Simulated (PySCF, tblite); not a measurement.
# NiN2H4 (triplet): changes of charge

What do calculations give for the changes of charge of NiN2H4 (triplet) (`[NH2][Ni][NH2]`)?

Programs: tblite 0.8.0 and PySCF 2.14.0, with routines of our own; each step states its level. All values are computed. Atoms count from 0.

### Step 1. The starting structure

7 atoms, charge 0, multiplicity 3; geometry from: start built from the parent or by distance geometry.

### Step 2. Geometry optimisation with GFN2-xTB

What the job is given:

```
{"job": {"kind": "relax", "xc": "GFN2-xTB", "basis": "xTB"}, "charge": 0, "multiplicity": 3}
Ni     0.002100    -0.010600    -0.005200
N     -0.006600    -0.020600     1.771700
H      0.657800     0.497900     2.391000
H     -0.602600    -0.565700     2.384700
N     -0.021800     0.024800    -1.783400
H      0.603500     0.580700    -2.382700
H     -0.625700    -0.496700    -2.430100
```

On the command line:

```bash
$ OMP_NUM_THREADS=1 python redox_run.py task.json out
```

One launch serves the whole session: the jobs run in the order shown.

Log:

```text
step      E/eV     max force
  0    -341.82198    1.078
  1    -341.83988    0.185
  2    -341.84088    0.106
  3    -341.84205    0.092
  4    -341.84237    0.057
  5    -341.84247    0.036
  6    -341.84257    0.039
  7    -341.84271    0.054
  8    -341.84281    0.041
  9    -341.84286    0.022
 10    -341.84288    0.014
 11    -341.84289    0.020
 12    -341.84291    0.019
 13    -341.84292    0.015
 14    -341.84293    0.012
 15    -341.84294    0.014
 16    -341.84295    0.020
 17    -341.84297    0.021
 18    -341.84300    0.025
 19    -341.84303    0.021
 20    -341.84305    0.010
```

Relaxation path:

```csv
step,energy from step 0 (eV),largest force (eV/Å)
0,0.0000,1.0775
1,-0.0179,0.1851
2,-0.0189,0.1064
3,-0.0201,0.0921
4,-0.0204,0.0573
5,-0.0205,0.0356
6,-0.0206,0.0389
7,-0.0207,0.0544
8,-0.0208,0.0406
9,-0.0209,0.0220
10,-0.0209,0.0145
11,-0.0209,0.0204
12,-0.0209,0.0187
13,-0.0209,0.0146
14,-0.0210,0.0116
15,-0.0210,0.0136
16,-0.0210,0.0200
17,-0.0210,0.0209
18,-0.0210,0.0249
19,-0.0211,0.0215
20,-0.0211,0.0098
```

Distances of close pairs at the start and the end, largest changes first:

```csv
bond,before (Å),after (Å),change (Å)
N1–H2,1.046,1.021,-0.025
Ni0–N1,1.777,1.796,+0.019
Ni0–N4,1.779,1.795,+0.016
N4–H5,1.029,1.021,-0.008
N1–H3,1.014,1.021,+0.007
N4–H6,1.027,1.021,-0.006
```

The next job starts from the end point, and lists it.

### Step 3. Harmonic vibrations with GFN2-xTB

What the job is given:

```
{"job": {"kind": "ir", "xc": "GFN2-xTB", "basis": "xTB"}, "charge": 0, "multiplicity": 3}
Ni    -0.000749    -0.000092    -0.008100
N      0.010326    -0.028473     1.787201
H      0.642080     0.502089     2.388698
H     -0.606988    -0.573499     2.390205
N     -0.010708     0.029035    -1.802722
H      0.611283     0.577849    -2.397688
H     -0.638588    -0.497090    -2.411748
```

Log:

```text
mode    cm-1     km/mol
  1     131.1      1.56
  2     172.0     20.67
  3     313.7      0.00
  4     384.0      0.18
  5     398.9    595.08
  6     445.4    220.41
  7     456.4      0.21
  8     527.6      0.01
  9     553.0     97.60
 10    1434.1     13.74
 11    1450.5      0.01
 12    3308.0      0.06
 13    3314.0     10.89
 14    3336.1      0.09
 15    3339.2     23.56
ZPE 117.019  H(298)-E 135.474  G(298)-E 45.383 kJ/mol  S 302.17 J/(mol K)
```

The strongest bands and the atoms that carry them (share of the mass-weighted mode):

```csv
cm⁻¹,km/mol,atoms
131,1.6,"Ni0 35 %, N4 24 %, N1 24 %"
172,20.7,"Ni0 27 %, N1 15 %, N4 15 %, H5 11 %"
399,595.1,"H6 21 %, H2 20 %, H5 19 %, H3 19 %"
445,220.4,"N1 16 %, N4 16 %, H2 15 %, H5 15 %"
553,97.6,"Ni0 35 %, N4 27 %, N1 27 %"
1434,13.7,"H6 23 %, H5 23 %, H2 22 %, H3 22 %"
3314,10.9,"H5 27 %, H2 26 %, H6 25 %, H3 18 %"
3339,23.6,"H6 25 %, H5 25 %, H3 24 %, H2 18 %"
```

### Step 4. Relaxing the molecule at PBE0-D3(BJ)/ma-def2-SVP

The job, as its differences from that of step 3:

```diff
@@ -1,2 +1,2 @@
-{"job": {"kind": "ir", "xc": "GFN2-xTB", "basis": "xTB"}, "charge": 0, "multiplicity": 3}
+{"job": {"xc": "PBE0", "basis": "ma-def2-SVP", "d3": "d3bj", "grid": 1, "kind": "geom"}, "charge": 0, "multiplicity": 3}
 Ni    -0.000749    -0.000092    -0.008100
```

Log:

```text
step   0  E = -1619.59747830  max force = 0.008286
step   1  E = -1619.59707731  max force = 0.006604
step   2  E = -1619.59744928  max force = 0.003060
step   3  E = -1619.59757334  max force = 0.001490
step   4  E = -1619.59759280  max force = 0.000531
step   5  E = -1619.59759421  max force = 0.000181
optimisation converged
```

It took 86 s on 1 thread of Arm Neoverse V1, shared host; peak memory 0.39 GiB.

Step by step: (the energy doesn't fall at every step)

```csv
step,energy from step 0 (eV),largest force component (eV/Å)
0,0.0000,0.4261
1,0.0109,0.3396
2,0.0008,0.1574
3,-0.0026,0.0766
4,-0.0031,0.0273
5,-0.0032,0.0093
```

Distances of close pairs at the start and the end, largest changes first:

```csv
bond,before (Å),after (Å),change (Å)
Ni0–N4,1.795,1.801,+0.006
Ni0–N1,1.796,1.801,+0.006
N1–H2,1.021,1.016,-0.005
N4–H5,1.021,1.016,-0.005
N4–H6,1.021,1.016,-0.005
N1–H3,1.021,1.016,-0.005
```

The next job starts from the end point, and lists it.

```csv
at the end point,value
point group (found at 0.08 Å tolerance),D2h
"rotational constants (GHz, main isotopes)","184.7, 4.433, 4.329"
dipole moment (D),0.01
⟨S²⟩,2.007
```

### Step 5. Single point (NiN2H4 (triplet)): PBE0-D3(BJ)/ma-def2-SVP

Geometry: PBE0-D3(BJ)/ma-def2-SVP.

What the job is given:

```
{"job": {"kind": "sp", "xc": "PBE0", "basis": "ma-def2-SVP", "d3": "d3bj", "grid": 2}, "charge": 0, "multiplicity": 3}
Ni     0.002868     0.006592    -0.007435
N     -0.111739    -0.082689     1.787937
H      0.667092    -0.019551     2.437545
H     -0.965528    -0.209432     2.324092
N      0.114010     0.089105    -1.803255
H      0.966631     0.207931    -2.343008
H     -0.666776     0.018234    -2.449711
```

Log:

```text
coarse grid: 27568 points
cycle   1  E = -1593.8028561601  dE =  2.487e+01  |g| = 4.287e+00  |ddm| = 4.142e+01
cycle   2  E = -1574.8358619179  dE =  1.897e+01  |g| = 5.023e+00  |ddm| = 3.594e+01
cycle   3  E = -1615.0115358205  dE = -4.018e+01  |g| = 3.203e+00  |ddm| = 4.040e+01
cycle   4  E = -1618.9437101981  dE = -3.932e+00  |g| = 1.226e+00  |ddm| = 2.121e+00
cycle   5  E = -1619.1057015832  dE = -1.620e-01  |g| = 1.070e+00  |ddm| = 5.899e-01
cycle   6  E = -1619.3438223722  dE = -2.381e-01  |g| = 7.591e-01  |ddm| = 6.316e-01
cycle   7  E = -1619.4669038277  dE = -1.231e-01  |g| = 3.956e-01  |ddm| = 5.144e-01
cycle   8  E = -1619.5360601703  dE = -6.916e-02  |g| = 1.058e-01  |ddm| = 4.490e-01
cycle   9  E = -1619.5518986780  dE = -1.584e-02  |g| = 2.810e-01  |ddm| = 5.397e-01
cycle  10  E = -1619.5555380378  dE = -3.639e-03  |g| = 2.906e-01  |ddm| = 9.774e-02
cycle  11  E = -1619.5631836568  dE = -7.646e-03  |g| = 2.377e-01  |ddm| = 5.692e-02
cycle  12  E = -1619.5821907077  dE = -1.901e-02  |g| = 1.525e-01  |ddm| = 2.264e-01
cycle  13  E = -1619.5957849413  dE = -1.359e-02  |g| = 2.124e-02  |ddm| = 2.960e-01
cycle  14  E = -1619.5967710196  dE = -9.861e-04  |g| = 1.382e-02  |ddm| = 7.012e-02
cycle  15  E = -1619.5970441273  dE = -2.731e-04  |g| = 9.330e-03  |ddm| = 3.363e-02
cycle  16  E = -1619.5972235893  dE = -1.795e-04  |g| = 7.219e-03  |ddm| = 3.512e-02
cycle  17  E = -1619.5973888461  dE = -1.653e-04  |g| = 6.662e-03  |ddm| = 4.389e-02
cycle  18  E = -1619.5975417273  dE = -1.529e-04  |g| = 3.179e-03  |ddm| = 6.075e-02
cycle  19  E = -1619.5975766565  dE = -3.493e-05  |g| = 9.610e-04  |ddm| = 2.579e-02
cycle  20  E = -1619.5975895459  dE = -1.289e-05  |g| = 2.127e-03  |ddm| = 2.755e-02
cycle  21  E = -1619.5975912130  dE = -1.667e-06  |g| = 3.404e-04  |ddm| = 3.407e-03
final grid: 56512 points
cycle  22  E = -1619.5976027726  dE =  3.309e-08  |g| = 7.942e-04  |ddm| = 1.320e-03
cycle  23  E = -1619.5976014927  dE =  1.280e-06  |g| = 2.232e-03  |ddm| = 2.718e-03
cycle  24  E = -1619.5976031127  dE = -1.620e-06  |g| = 1.463e-04  |ddm| = 2.030e-03
cycle  25  E = -1619.5976031615  dE = -4.883e-08  |g| = 1.297e-04  |ddm| = 2.570e-04
cycle  26  E = -1619.5976034554  dE = -2.939e-07  |g| = 1.279e-04  |ddm| = 1.690e-03
cycle  27  E = -1619.5976036499  dE = -1.945e-07  |g| = 1.213e-04  |ddm| = 1.207e-03
cycle  28  E = -1619.5976039953  dE = -3.454e-07  |g| = 1.026e-04  |ddm| = 2.350e-03
cycle  29  E = -1619.5976045343  dE = -5.390e-07  |g| = 8.415e-05  |ddm| = 4.519e-03
cycle  30  E = -1619.5976047653  dE = -2.311e-07  |g| = 8.122e-05  |ddm| = 2.218e-03
cycle  31  E = -1619.5976050707  dE = -3.053e-07  |g| = 7.198e-05  |ddm| = 3.261e-03
cycle  32  E = -1619.5976054821  dE = -4.115e-07  |g| = 4.025e-05  |ddm| = 6.588e-03
cycle  33  E = -1619.5976055925  dE = -1.104e-07  |g| = 3.050e-05  |ddm| = 3.732e-03
cycle  34  E = -1619.5976056166  dE = -2.408e-08  |g| = 1.775e-05  |ddm| = 1.631e-03
cycle  35  E = -1619.5976056221  dE = -5.479e-09  |g| = 9.468e-06  |ddm| = 9.206e-04
converged SCF energy = -1619.5976056221
```

Run time: 63 s. Hardware: 1 thread of Arm Neoverse V1, shared host; peak memory 0.44 GiB.

### Step 6. Single point (NiN2H4− (doublet)): PBE0-D3(BJ)/ma-def2-SVP

Geometry: PBE0-D3(BJ)/ma-def2-SVP, that of another charge or spin state.

The job, as its differences from that of step 5:

```diff
@@ -1,2 +1,2 @@
-{"job": {"kind": "sp", "xc": "PBE0", "basis": "ma-def2-SVP", "d3": "d3bj", "grid": 2}, "charge": 0, "multiplicity": 3}
+{"job": {"kind": "sp", "xc": "PBE0", "basis": "ma-def2-SVP", "d3": "d3bj", "grid": 2}, "charge": -1, "multiplicity": 2}
 Ni     0.002868     0.006592    -0.007435
```

Log:

```text
coarse grid: 27568 points
cycle   1  E = -1594.2908068632  dE =  2.438e+01  |g| = 4.275e+00  |ddm| = 4.145e+01
cycle   2  E = -1571.0071113618  dE =  2.328e+01  |g| = 5.095e+00  |ddm| = 3.609e+01
cycle   3  E = -1614.5177533280  dE = -4.351e+01  |g| = 3.359e+00  |ddm| = 4.107e+01
cycle   4  E = -1619.3819781062  dE = -4.864e+00  |g| = 7.120e-01  |ddm| = 2.577e+00
cycle   5  E = -1619.6117116354  dE = -2.297e-01  |g| = 1.382e-01  |ddm| = 9.558e-01
cycle   6  E = -1619.6181891945  dE = -6.478e-03  |g| = 1.005e-01  |ddm| = 1.754e-01
cycle   7  E = -1619.6203726173  dE = -2.183e-03  |g| = 6.664e-02  |ddm| = 1.099e-01
cycle   8  E = -1619.6220771975  dE = -1.705e-03  |g| = 2.524e-02  |ddm| = 7.524e-02
cycle   9  E = -1619.6224804056  dE = -4.032e-04  |g| = 8.886e-03  |ddm| = 7.225e-02
cycle  10  E = -1619.6226178270  dE = -1.374e-04  |g| = 5.710e-03  |ddm| = 5.082e-02
cycle  11  E = -1619.6226698012  dE = -5.197e-05  |g| = 5.077e-03  |ddm| = 2.621e-02
cycle  12  E = -1619.6227721859  dE = -1.024e-04  |g| = 3.956e-03  |ddm| = 7.520e-02
cycle  13  E = -1619.6228121190  dE = -3.993e-05  |g| = 6.118e-04  |ddm| = 7.133e-02
cycle  14  E = -1619.6228127973  dE = -6.783e-07  |g| = 2.230e-04  |ddm| = 3.588e-03
final grid: 56512 points
cycle  15  E = -1619.6228278465  dE =  5.202e-08  |g| = 6.228e-04  |ddm| = 1.368e-03
cycle  16  E = -1619.6228262861  dE =  1.560e-06  |g| = 2.301e-03  |ddm| = 4.325e-03
cycle  17  E = -1619.6228279823  dE = -1.696e-06  |g| = 9.464e-05  |ddm| = 3.489e-03
cycle  18  E = -1619.6228279878  dE = -5.494e-09  |g| = 6.623e-05  |ddm| = 1.956e-04
converged SCF energy = -1619.6228279878
```

Run time: 46 s. Hardware: 1 thread of Arm Neoverse V1, shared host; peak memory 0.44 GiB.

### Step 7. Geometry optimisation with GFN2-xTB

This step treats NiN₂H₄− (doublet).

What the job is given:

```
{"job": {"kind": "relax", "xc": "GFN2-xTB", "basis": "xTB"}, "charge": -1, "multiplicity": 2}
Ni     0.019100     0.000500    -0.012700
N     -0.122500    -0.074000     1.764900
H      0.684500    -0.027200     2.440700
H     -0.968000    -0.194800     2.303500
N      0.110800     0.085300    -1.791900
H      0.955600     0.206200    -2.351800
H     -0.666400     0.024100    -2.460700
```

Log:

```text
step      E/eV     max force
  0    -347.76821    1.841
  1    -347.82852    0.596
  2    -347.85566    0.761
  3    -347.91601    0.843
  4    -347.95169    0.474
  5    -347.97275    0.455
  6    -347.98926    0.373
  7    -347.99816    0.289
  8    -348.00095    0.124
  9    -348.00141    0.051
 10    -348.00155    0.046
 11    -348.00182    0.065
 12    -348.00226    0.101
 13    -348.00353    0.284
 14    -348.00396    0.616
 15    -348.00699    0.423
 16    -348.01171    0.326
 17    -347.99249    0.926
 18    -348.02421    0.147
 19    -348.02771    0.128
 20    -348.02948    0.188
 21    -348.03029    0.108
 22    -348.03065    0.050
 23    -348.03087    0.032
 24    -348.03090    0.029
 25    -348.03098    0.021
 26    -348.03104    0.020
 27    -348.03108    0.020
 28    -348.03109    0.013
 29    -348.03110    0.005
```

The steps of the relaxation: (the energy doesn't fall at every step)

```csv
step,energy from step 0 (eV),largest force (eV/Å)
0,0.0000,1.8415
1,-0.0603,0.5964
2,-0.0874,0.7610
3,-0.1478,0.8434
4,-0.1835,0.4737
5,-0.2045,0.4554
6,-0.2210,0.3733
7,-0.2299,0.2886
8,-0.2327,0.1239
9,-0.2332,0.0514
10,-0.2333,0.0461
11,-0.2336,0.0651
12,-0.2340,0.1011
13,-0.2353,0.2837
14,-0.2357,0.6162
15,-0.2388,0.4230
16,-0.2435,0.3261
17,-0.2243,0.9261
18,-0.2560,0.1470
19,-0.2595,0.1277
20,-0.2613,0.1878
21,-0.2621,0.1076
22,-0.2624,0.0500
23,-0.2627,0.0319
24,-0.2627,0.0287
25,-0.2628,0.0215
26,-0.2628,0.0197
27,-0.2629,0.0201
28,-0.2629,0.0127
29,-0.2629,0.0051
```

Close pairs (by a distance rule), those that changed most:

```csv
bond,before (Å),after (Å),change (Å)
Ni0–N4,1.784,1.930,+0.146
Ni0–N1,1.785,1.930,+0.145
N1–H2,1.054,1.025,-0.029
N1–H3,1.010,1.025,+0.015
N4–H5,1.021,1.025,+0.004
N4–H6,1.027,1.025,-0.002
```

The final coordinates are the input of the step that follows.

### Step 8. Infrared spectrum with GFN2-xTB

What the job is given:

```
{"job": {"kind": "ir", "xc": "GFN2-xTB", "basis": "xTB"}, "charge": -1, "multiplicity": 2}
Ni     0.002775     0.005842    -0.014787
N     -0.134402     0.074030     1.909031
H      0.659454    -0.091305     2.535639
H     -0.953104    -0.259841     2.427054
N      0.140135    -0.065281    -1.938471
H      0.955270     0.267401    -2.462633
H     -0.656903     0.089152    -2.563824
```

Log:

```text
mode    cm-1     km/mol
  1      60.9     79.07
  2     125.3      4.75
  3     150.5     80.06
  4     312.5      0.00
  5     376.5      0.02
  6     394.7      0.02
  7     423.7    155.65
  8     434.7    242.41
  9     489.7    165.69
 10    1574.7      1.90
 11    1576.4      0.00
 12    3252.9      0.36
 13    3254.1     10.80
 14    3255.8    227.45
 15    3257.1    228.79
ZPE 113.283  H(298)-E 133.693  G(298)-E 38.133 kJ/mol  S 320.51 J/(mol K)
```

The strongest bands and the atoms that carry them (share of the mass-weighted mode):

```csv
cm⁻¹,km/mol,atoms
61,79.1,"Ni0 20 %, N1 20 %, N4 20 %, H3 10 %"
150,80.1,"H5 21 %, H6 21 %, H3 21 %, H2 21 %"
424,155.7,"H2 21 %, H6 20 %, H5 20 %, H3 20 %"
435,242.4,"H3 18 %, H5 18 %, H2 18 %, H6 17 %"
490,165.7,"Ni0 34 %, N4 30 %, N1 30 %"
3254,10.8,"H3 63 %, H5 24 %"
3256,227.4,"H2 48 %, H6 46 %"
3257,228.8,"H5 67 %, H3 27 %"
```

### Step 9. Relaxing the molecule at PBE0-D3(BJ)/ma-def2-SVP

This step treats NiN2H4− (doublet).

The job, as its differences from that of step 8:

```diff
@@ -1,2 +1,2 @@
-{"job": {"kind": "ir", "xc": "GFN2-xTB", "basis": "xTB"}, "charge": -1, "multiplicity": 2}
+{"job": {"xc": "PBE0", "basis": "ma-def2-SVP", "d3": "d3bj", "grid": 1, "kind": "geom"}, "charge": -1, "multiplicity": 2}
 Ni     0.002775     0.005842    -0.014787
```

Log:

```text
step   0  E = -1619.61885364  max force = 0.010812
step   1  E = -1619.62309969  max force = 0.005154
step   2  E = -1619.62323426  max force = 0.001499
step   3  E = -1619.62329530  max force = 0.001484
step   4  E = -1619.62336678  max force = 0.002802
step   5  E = -1619.62348993  max force = 0.002873
step   6  E = -1619.62358382  max force = 0.001002
step   7  E = -1619.62359119  max force = 0.000739
step   8  E = -1619.62359378  max force = 0.000847
step   9  E = -1619.62359680  max force = 0.000282
optimisation converged
```

Run time: 93 s. Hardware: 1 thread of Arm Neoverse V1, shared host; peak memory 0.4 GiB.

Relaxation path:

```csv
step,energy from step 0 (eV),largest force component (eV/Å)
0,0.0000,0.5560
1,-0.1155,0.2650
2,-0.1192,0.0771
3,-0.1209,0.0763
4,-0.1228,0.1441
5,-0.1262,0.1477
6,-0.1287,0.0515
7,-0.1289,0.0380
8,-0.1290,0.0436
9,-0.1291,0.0145
```

Close pairs (by a distance rule), those that changed most:

```csv
bond,before (Å),after (Å),change (Å)
Ni0–N1,1.930,1.837,-0.093
Ni0–N4,1.930,1.837,-0.093
N1–H2,1.025,1.017,-0.008
N4–H6,1.025,1.017,-0.007
N1–H3,1.025,1.017,-0.007
N4–H5,1.025,1.017,-0.007
```

The end geometry stands in the next job.

```csv
at the end point,value
point group (found at 0.08 Å tolerance),D2h
"rotational constants (GHz, main isotopes)","183.8, 4.272, 4.175"
⟨S²⟩,0.843
```

### Step 10. Single point (NiN2H4 (triplet)): PBE0-D3(BJ)/ma-def2-SVP

Geometry: PBE0-D3(BJ)/ma-def2-SVP, that of another charge or spin state.

What the job is given:

```
{"job": {"kind": "sp", "xc": "PBE0", "basis": "ma-def2-SVP", "d3": "d3bj", "grid": 2}, "charge": 0, "multiplicity": 3}
Ni     0.001978     0.001943    -0.015566
N     -0.103947    -0.072310     1.816626
H      0.677668     0.019677     2.461185
H     -0.960178    -0.158683     2.359058
N      0.107324     0.083588    -1.847518
H      0.964398     0.159440    -2.390194
H     -0.673970    -0.013284    -2.491784
```

Log:

```text
coarse grid: 27568 points
cycle   1  E = -1593.6570335666  dE =  2.498e+01  |g| = 4.247e+00  |ddm| = 3.867e+01
cycle   2  E = -1573.8237932607  dE =  1.983e+01  |g| = 4.951e+00  |ddm| = 3.522e+01
cycle   3  E = -1615.0313067795  dE = -4.121e+01  |g| = 3.202e+00  |ddm| = 3.912e+01
cycle   4  E = -1618.9838073274  dE = -3.953e+00  |g| = 1.184e+00  |ddm| = 2.058e+00
cycle   5  E = -1619.1940602162  dE = -2.103e-01  |g| = 9.500e-01  |ddm| = 5.694e-01
cycle   6  E = -1619.4388618060  dE = -2.448e-01  |g| = 5.572e-01  |ddm| = 6.324e-01
cycle   7  E = -1619.5492042102  dE = -1.103e-01  |g| = 1.734e-01  |ddm| = 6.389e-01
cycle   8  E = -1619.5636850743  dE = -1.448e-02  |g| = 2.489e-01  |ddm| = 3.725e-01
cycle   9  E = -1619.5671657505  dE = -3.481e-03  |g| = 2.575e-01  |ddm| = 1.303e-01
cycle  10  E = -1619.5742335921  dE = -7.068e-03  |g| = 2.059e-01  |ddm| = 5.259e-02
cycle  11  E = -1619.5935060375  dE = -1.927e-02  |g| = 1.619e-02  |ddm| = 3.055e-01
cycle  12  E = -1619.5950162036  dE = -1.510e-03  |g| = 1.486e-02  |ddm| = 9.278e-02
cycle  13  E = -1619.5955370843  dE = -5.209e-04  |g| = 8.366e-03  |ddm| = 6.135e-02
cycle  14  E = -1619.5957261939  dE = -1.891e-04  |g| = 1.176e-02  |ddm| = 3.130e-02
cycle  15  E = -1619.5960253621  dE = -2.992e-04  |g| = 4.646e-03  |ddm| = 4.825e-02
cycle  16  E = -1619.5964487591  dE = -4.234e-04  |g| = 3.519e-03  |ddm| = 1.063e-01
cycle  17  E = -1619.5965180691  dE = -6.931e-05  |g| = 1.662e-03  |ddm| = 3.291e-02
cycle  18  E = -1619.5965536859  dE = -3.562e-05  |g| = 2.132e-03  |ddm| = 3.711e-02
cycle  19  E = -1619.5965563191  dE = -2.633e-06  |g| = 1.301e-03  |ddm| = 4.935e-03
final grid: 56512 points
cycle  20  E = -1619.5965663786  dE =  2.679e-06  |g| = 3.281e-03  |ddm| = 4.552e-03
cycle  21  E = -1619.5965422710  dE =  2.411e-05  |g| = 9.217e-03  |ddm| = 1.051e-02
cycle  22  E = -1619.5965704109  dE = -2.814e-05  |g| = 5.594e-04  |ddm| = 8.029e-03
cycle  23  E = -1619.5965706094  dE = -1.984e-07  |g| = 2.117e-04  |ddm| = 5.217e-04
cycle  24  E = -1619.5965708882  dE = -2.788e-07  |g| = 2.072e-04  |ddm| = 1.234e-03
cycle  25  E = -1619.5965713797  dE = -4.915e-07  |g| = 2.079e-04  |ddm| = 3.026e-03
cycle  26  E = -1619.5965715659  dE = -1.863e-07  |g| = 1.014e-04  |ddm| = 1.670e-03
cycle  27  E = -1619.5965716799  dE = -1.140e-07  |g| = 3.078e-05  |ddm| = 2.249e-03
cycle  28  E = -1619.5965716878  dE = -7.877e-09  |g| = 2.733e-05  |ddm| = 2.438e-04
converged SCF energy = -1619.5965716878
```

Run time: 62 s. Hardware: 1 thread of Arm Neoverse V1, shared host; peak memory 0.44 GiB.

(Continued in part 2 of 4.)
